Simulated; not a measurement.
# C7H8N2: geometry at several levels, part 2 of 4

Wanted for C7H8N2: geometry at several levels.

Gaussian bases. Earlier steps stand in the parts before.

## Step 4: Relaxation, HF/6-31G*

Contents of input.yaml:

```yaml
crystal:
  periodic: [false, false, false]
  atoms:
    - { symbol: C, position_ang: [3.67618838, -0.08204889, -0.46394035] }
    - { symbol: "N", position_ang: [2.29454829, 0.33939843, -0.3475094] }
    - { symbol: C, position_ang: [1.40458765, -0.54795725, -0.09984068] }
    - { symbol: C, position_ang: [-0.02811504, -0.20486019, 0.03395602] }
    - { symbol: C, position_ang: [-0.4754318, 1.12774278, -0.10541645] }
    - { symbol: C, position_ang: [-1.84084816, 1.39047828, 0.03202765] }
    - { symbol: C, position_ang: [-2.71116804, 0.32102426, 0.30284347] }
    - { symbol: C, position_ang: [-2.16587439, -0.96861364, 0.42441315] }
    - { symbol: "N", position_ang: [-0.85931449, -1.23617137, 0.29458252] }
    - { symbol: H, position_ang: [4.04410681, -0.56339445, 0.47083228] }
    - { symbol: H, position_ang: [4.32976262, 0.7871299, -0.67624309] }
    - { symbol: H, position_ang: [3.81709474, -0.82137556, -1.28513239] }
    - { symbol: H, position_ang: [1.61869303, -1.63806409, 0.03345398] }
    - { symbol: H, position_ang: [0.26616012, 1.91189067, -0.31735627] }
    - { symbol: H, position_ang: [-2.22740709, 2.41662826, -0.07020511] }
    - { symbol: H, position_ang: [-3.7939033, 0.48106923, 0.41887954] }
    - { symbol: H, position_ang: [-2.82394931, -1.83140636, 0.63523512] }
basis:
  gaussian: { orbitals: "6-31G*" }
hamiltonian:
  xc: hf
relax:
  f_tol: 0.004
  max_steps: 150
```

On the command line:

```bash
$ dft run input.yaml --threads 4 --pin off --max-ram 10240MiB --backend cpu --events-out ev --progress --plain --runs-dir out
```

Standard output:

```text
Warning: RAYON_NUM_THREADS=4 ignored (pool sized by the plan → 4); use --threads N
The last accepted step is kept in <dir> (removed where the run ends without a failure and the disk answers)
Engine: dft, x86_64-unknown-linux-gnu
Functional definition: HF
  exchange = exact_x
  correlation = 0
1751 factors; integrals over basis functions are off by at most 4.5e-4 eV
mean field evaluation 1: about -10297.9141 eV, gradient 3.8e1 eV
mean field evaluation 2: about -10298.0875 eV, gradient 3.8e1 eV
mean field evaluation 4: about -10302.2449 eV, gradient 6.6e0 eV
mean field evaluation 8: about -10302.3664 eV, gradient 2.2e-1 eV
mean field -10302.36672691 eV, -378.6049940191 hartree, gradient 2.5e-5 eV, S^2 0.000000; 0 other end points of the search recorded, 0 dependent functions left out
the calculation of the forces begins
reference -10302.36672691 eV, -378.6049940191 hartree; 32, 32 occupied and 119, 119 virtual orbitals, 1751 factors
relax step   1: F+E_penalty+E_count = -10302.36672691 eV  Δ(F+E_penalty+E_count) = +0.000e0 eV  max|allowed force component| = 1.830e0 eV/Å  Δτ_max = 0.0000 Å  (39 SCF iters, accepted)
these checks for a lower state are left out or cut short: starts, cluster_reference, orbital_swaps, neighbouring_geometries, increment
1751 factors; integrals over basis functions are off by at most 4.1e-4 eV
mean field evaluation 16: about -10302.6011 eV, gradient 6.0e-4 eV
mean field -10302.60114238 eV, -378.6136086288 hartree, gradient 3.3e-5 eV, S^2 0.000000; 0 other end points of the search recorded, 0 dependent functions left out
the calculation of the forces begins
reference -10302.60114238 eV, -378.6136086288 hartree; 32, 32 occupied and 119, 119 virtual orbitals, 1751 factors
relax step   2: F+E_penalty+E_count = -10302.60114238 eV  Δ(F+E_penalty+E_count) = -2.344e-1 eV  max|allowed force component| = 4.250e-1 eV/Å  Δτ_max = 0.0640 Å  (37 SCF iters, accepted)
these checks for a lower state are left out or cut short: starts, cluster_reference, orbital_swaps, neighbouring_geometries, increment
1751 factors; integrals over basis functions are off by at most 4.0e-4 eV
mean field -10302.61117645 eV, -378.6139773740 hartree, gradient 3.3e-5 eV, S^2 0.000000; 0 other end points of the search recorded, 0 dependent functions left out
the calculation of the forces begins
reference -10302.61117645 eV, -378.6139773740 hartree; 32, 32 occupied and 119, 119 virtual orbitals, 1751 factors
relax step   3: F+E_penalty+E_count = -10302.61117645 eV  Δ(F+E_penalty+E_count) = -1.003e-2 eV  max|allowed force component| = 8.416e-2 eV/Å  Δτ_max = 0.0151 Å  (39 SCF iters, accepted)
[... from here on, the SCF cycles and remarks between the steps are left out ...]
relax step   4: F+E_penalty+E_count = -10302.61127388 eV  Δ(F+E_penalty+E_count) = -9.743e-5 eV  max|allowed force component| = 1.029e-1 eV/Å  Δτ_max = 0.0098 Å  (39 SCF iters, accepted)
relax step   5: F+E_penalty+E_count = -10302.61178503 eV  Δ(F+E_penalty+E_count) = -5.111e-4 eV  max|allowed force component| = 1.991e-2 eV/Å  Δτ_max = 0.0058 Å  (31 SCF iters, accepted)
relax step   6: F+E_penalty+E_count = -10302.61181538 eV  Δ(F+E_penalty+E_count) = -3.036e-5 eV  max|allowed force component| = 7.866e-3 eV/Å  Δτ_max = 0.0019 Å  (30 SCF iters, accepted)
relax step   7: F+E_penalty+E_count = -10302.61182604 eV  Δ(F+E_penalty+E_count) = -1.065e-5 eV  max|allowed force component| = 2.394e-3 eV/Å  Δτ_max = 0.0020 Å  (29 SCF iters, accepted)
relax step   8: F+E_penalty+E_count = -10302.61182843 eV  Δ(F+E_penalty+E_count) = -2.393e-6 eV  max|allowed force component| = 2.846e-3 eV/Å  Δτ_max = 0.0011 Å  (25 SCF iters, accepted)
relax step   9: F+E_penalty+E_count = -10302.61186220 eV  Δ(F+E_penalty+E_count) = -3.377e-5 eV  max|allowed force component| = 2.031e-2 eV/Å  Δτ_max = 0.0143 Å  (31 SCF iters, accepted)
relax step  10: F+E_penalty+E_count = -10302.61194964 eV  Δ(F+E_penalty+E_count) = -8.744e-5 eV  max|allowed force component| = 3.576e-2 eV/Å  Δτ_max = 0.0153 Å  (31 SCF iters, accepted)
relax step  11: F+E_penalty+E_count = -10302.61218926 eV  Δ(F+E_penalty+E_count) = -2.396e-4 eV  max|allowed force component| = 5.737e-2 eV/Å  Δτ_max = 0.0237 Å  (39 SCF iters, accepted)
relax step  12: F+E_penalty+E_count = -10302.61272217 eV  Δ(F+E_penalty+E_count) = -5.329e-4 eV  max|allowed force component| = 7.540e-2 eV/Å  Δτ_max = 0.0288 Å  (38 SCF iters, accepted)
relax step  13: F+E_penalty+E_count = -10302.61367271 eV  Δ(F+E_penalty+E_count) = -9.505e-4 eV  max|allowed force component| = 9.024e-2 eV/Å  Δτ_max = 0.0283 Å  (39 SCF iters, accepted)
relax step  14: F+E_penalty+E_count = -10302.61509260 eV  Δ(F+E_penalty+E_count) = -1.420e-3 eV  max|allowed force component| = 1.165e-1 eV/Å  Δτ_max = 0.0285 Å  (39 SCF iters, accepted)
relax step  15: F+E_penalty+E_count = -10302.61701625 eV  Δ(F+E_penalty+E_count) = -1.924e-3 eV  max|allowed force component| = 1.357e-1 eV/Å  Δτ_max = 0.0296 Å  (38 SCF iters, accepted)
relax step  16: F+E_penalty+E_count = -10302.61948452 eV  Δ(F+E_penalty+E_count) = -2.468e-3 eV  max|allowed force component| = 1.488e-1 eV/Å  Δτ_max = 0.0310 Å  (37 SCF iters, accepted)
relax step  17: F+E_penalty+E_count = -10302.62254270 eV  Δ(F+E_penalty+E_count) = -3.058e-3 eV  max|allowed force component| = 1.571e-1 eV/Å  Δτ_max = 0.0325 Å  (37 SCF iters, accepted)
relax step  18: F+E_penalty+E_count = -10302.63128774 eV  Δ(F+E_penalty+E_count) = -8.745e-3 eV  max|allowed force component| = 6.554e-1 eV/Å  Δτ_max = 0.1950 Å  (36 SCF iters, accepted)
relax step  19: F+E_penalty+E_count = -10302.64862085 eV  Δ(F+E_penalty+E_count) = -1.733e-2 eV  max|allowed force component| = 5.221e-1 eV/Å  Δτ_max = 0.1243 Å  (37 SCF iters, accepted)
relax step  20: F+E_penalty+E_count = -10302.66775397 eV  Δ(F+E_penalty+E_count) = -1.913e-2 eV  max|allowed force component| = 5.175e-1 eV/Å  Δτ_max = 0.2000 Å  (37 SCF iters, accepted)
relax step  21: F+E_penalty+E_count = -10302.57738393 eV  Δ(F+E_penalty+E_count) = +9.037e-2 eV  max|allowed force component| = 1.399e0 eV/Å  Δτ_max = 0.1998 Å  (37 SCF iters, rejected (line search))
relax step  22: F+E_penalty+E_count = -10302.69113387 eV  Δ(F+E_penalty+E_count) = -2.338e-2 eV  max|allowed force component| = 1.891e-1 eV/Å  Δτ_max = 0.0950 Å  (39 SCF iters, accepted)
relax step  23: F+E_penalty+E_count = -10302.69965292 eV  Δ(F+E_penalty+E_count) = -8.519e-3 eV  max|allowed force component| = 1.575e-1 eV/Å  Δτ_max = 0.1000 Å  (37 SCF iters, accepted)
relax step  24: F+E_penalty+E_count = -10302.70070556 eV  Δ(F+E_penalty+E_count) = -1.053e-3 eV  max|allowed force component| = 3.179e-1 eV/Å  Δτ_max = 0.0602 Å  (39 SCF iters, accepted)
relax step  25: F+E_penalty+E_count = -10302.70236066 eV  Δ(F+E_penalty+E_count) = -1.655e-3 eV  max|allowed force component| = 8.357e-2 eV/Å  Δτ_max = 0.0307 Å  (38 SCF iters, accepted)
relax step  26: F+E_penalty+E_count = -10302.70298011 eV  Δ(F+E_penalty+E_count) = -6.194e-4 eV  max|allowed force component| = 2.846e-2 eV/Å  Δτ_max = 0.0267 Å  (38 SCF iters, accepted)
relax step  27: F+E_penalty+E_count = -10302.70314802 eV  Δ(F+E_penalty+E_count) = -1.679e-4 eV  max|allowed force component| = 2.654e-2 eV/Å  Δτ_max = 0.0244 Å  (38 SCF iters, accepted)
relax step  28: F+E_penalty+E_count = -10302.70316727 eV  Δ(F+E_penalty+E_count) = -1.924e-5 eV  max|allowed force component| = 2.285e-2 eV/Å  Δτ_max = 0.0098 Å  (31 SCF iters, accepted)
relax step  29: F+E_penalty+E_count = -10302.70319166 eV  Δ(F+E_penalty+E_count) = -2.439e-5 eV  max|allowed force component| = 1.109e-2 eV/Å  Δτ_max = 0.0027 Å  (29 SCF iters, accepted)
these checks for a lower state are left out or cut short: starts, cluster_reference, orbital_swaps, neighbouring_geometries, increment
1751 factors; integrals over basis functions are off by at most 3.8e-4 eV
mean field -10302.70319945 eV, -378.6173591568 hartree, gradient 6.0e-5 eV, S^2 0.000000; 0 other end points of the search recorded, 0 dependent functions left out
the calculation of the forces begins
reference -10302.70319945 eV, -378.6173591568 hartree; 32, 32 occupied and 119, 119 virtual orbitals, 1751 factors
relax step  30: F+E_penalty+E_count = -10302.70319945 eV  Δ(F+E_penalty+E_count) = -7.795e-6 eV  max|allowed force component| = 2.798e-3 eV/Å  Δτ_max = 0.0011 Å  (26 SCF iters, accepted)
1751 factors; integrals over basis functions are off by at most 3.8e-4 eV
mean field -10302.70319945 eV, -378.6173591568 hartree, gradient 6.0e-5 eV, S^2 0.000000; 1 other end points of the search recorded, 0 dependent functions left out
the calculation of the forces begins
reference -10302.70319945 eV, -378.6173591568 hartree; 32, 32 occupied and 119, 119 virtual orbitals, 1751 factors
Total energy: -10302.70319945 eV, -378.6173591568 hartree
Atom 0 at     3.650665    -0.124935    -0.488088 Å, force    -0.001539     0.000042    -0.000942 eV/Å
Atom 1 at     2.275142     0.301626    -0.409496 Å, force     0.002798     0.000931     0.000165 eV/Å
Atom 2 at     1.410379    -0.522868    -0.045230 Å, force    -0.000465    -0.000287    -0.000898 eV/Å
Atom 3 at    -0.028313    -0.171848     0.064995 Å, force    -0.000157    -0.000610     0.000349 eV/Å
Atom 4 at    -0.498891     1.102406    -0.232602 Å, force    -0.000166    -0.000112    -0.000266 eV/Å
Atom 5 at    -1.851104     1.345098    -0.103608 Å, force     0.000245    -0.000410    -0.000037 eV/Å
Atom 6 at    -2.681423     0.316361     0.314564 Å, force     0.000220     0.000133    -0.000323 eV/Å
Atom 7 at    -2.110340    -0.913584     0.584460 Å, force    -0.000132    -0.000630    -0.000567 eV/Å
Atom 8 at    -0.817194    -1.155612     0.464039 Å, force     0.000162     0.000303    -0.000223 eV/Å
Atom 9 at     3.798724    -1.167233    -0.210381 Å, force    -0.000333     0.000449     0.000275 eV/Å
Atom 10 at     4.253293     0.499902     0.162077 Å, force     0.000806    -0.000063     0.000302 eV/Å
Atom 11 at     4.010491     0.022328    -1.500603 Å, force    -0.000702     0.000134     0.000243 eV/Å
Atom 12 at     1.637022    -1.550853     0.217335 Å, force    -0.000256    -0.000575     0.000735 eV/Å
Atom 13 at     0.189153     1.860075    -0.551954 Å, force    -0.000112     0.000245     0.000342 eV/Å
Atom 14 at    -2.253852     2.317467    -0.324307 Å, force     0.000133     0.000111     0.000135 eV/Å
Atom 15 at    -3.739672     0.461579     0.428374 Å, force    -0.000100    -0.000040    -0.000060 eV/Å
Atom 16 at    -2.718950    -1.738440     0.911005 Å, force    -0.000402     0.000378     0.000770 eV/Å
Dipole moment:    -0.150741     0.125345    -0.013796 e Å
```

Run time: 2.8 min. Hardware: 4 threads of AMD EPYC (Zen 3), shared host; peak memory 0.45 GiB.

The steps of the relaxation:

| step | E - E(step 1) (eV) | largest force component (eV/Å) |
| --- | --- | --- |
| 1 | 0.0000 | 1.8297 |
| 2 | -0.2344 | 0.4250 |
| 3 | -0.2444 | 0.0842 |
| 4 | -0.2445 | 0.1029 |
| 5 | -0.2451 | 0.0199 |
| 6 | -0.2451 | 0.0079 |
| 7 | -0.2451 | 0.0024 |
| 8 | -0.2451 | 0.0028 |
| 9 | -0.2451 | 0.0203 |
| 10 | -0.2452 | 0.0358 |
| 11 | -0.2455 | 0.0574 |
| 12 | -0.2460 | 0.0754 |
| 13 | -0.2469 | 0.0902 |
| 14 | -0.2484 | 0.1165 |
| 15 | -0.2503 | 0.1357 |
| 16 | -0.2528 | 0.1488 |
| 17 | -0.2558 | 0.1571 |
| 18 | -0.2646 | 0.6554 |
| 19 | -0.2819 | 0.5221 |
| 20 | -0.3010 | 0.5175 |
| 21 | -0.2107 | 1.3993 |
| 22 | -0.3244 | 0.1891 |
| 23 | -0.3329 | 0.1575 |
| 24 | -0.3340 | 0.3179 |
| 25 | -0.3356 | 0.0836 |
| 26 | -0.3363 | 0.0285 |
| 27 | -0.3364 | 0.0265 |
| 28 | -0.3364 | 0.0229 |
| 29 | -0.3365 | 0.0111 |
| 30 | -0.3365 | 0.0028 |

Step 1 is the start. Step 21 was tried and not accepted.

Before: Bond lengths (14 of 17 bonds, heavy atoms first): C1–N2 1.449 Å, N2–C3 1.281 Å, C3–C4 1.479 Å, C4–C5 1.413 Å, C5–C6 1.397 Å, C6–C7 1.405 Å, C7–C8 1.405 Å, C4–N9 1.350 Å, C8–N9 1.340 Å, C1–H10 1.114 Å, C1–H11 1.108 Å, C1–H12 1.114 Å, C3–H13 1.119 Å, C5–H14 1.100 Å. Angles (14 of 26 angles, heavy atoms first): C1–N2–C3 118.5°, N2–C3–C4 122.0°, C3–C4–C5 121.1°, C3–C4–N9 115.9°, C5–C4–N9 123.0°, C4–C5–C6 118.5°, C5–C6–C7 118.8°, C6–C7–C8 118.3°, C7–C8–N9 123.6°, C4–N9–C8 117.8°, N2–C1–H10 111.9°, N2–C1–H11 110.5°, N2–C1–H12 111.9°, N2–C3–H13 124.4°.

After: Bond lengths (14 of 17 bonds, heavy atoms first): C1–N2 1.442 Å, N2–C3 1.249 Å, C3–C4 1.485 Å, C4–C5 1.391 Å, C5–C6 1.380 Å, C6–C7 1.387 Å, C7–C8 1.383 Å, C4–N9 1.323 Å, C8–N9 1.321 Å, C1–H10 1.089 Å, C1–H11 1.085 Å, C1–H12 1.085 Å, C3–H13 1.085 Å, C5–H14 1.072 Å. Angles (14 of 26 angles, heavy atoms first): C1–N2–C3 118.7°, N2–C3–C4 122.4°, C3–C4–C5 121.9°, C3–C4–N9 115.1°, C5–C4–N9 123.0°, C4–C5–C6 118.2°, C5–C6–C7 119.0°, C6–C7–C8 118.1°, C7–C8–N9 123.3°, C4–N9–C8 118.4°, N2–C1–H10 113.5°, N2–C1–H11 109.1°, N2–C1–H12 109.1°, N2–C3–H13 123.5°.

[end of part 2 of 4]
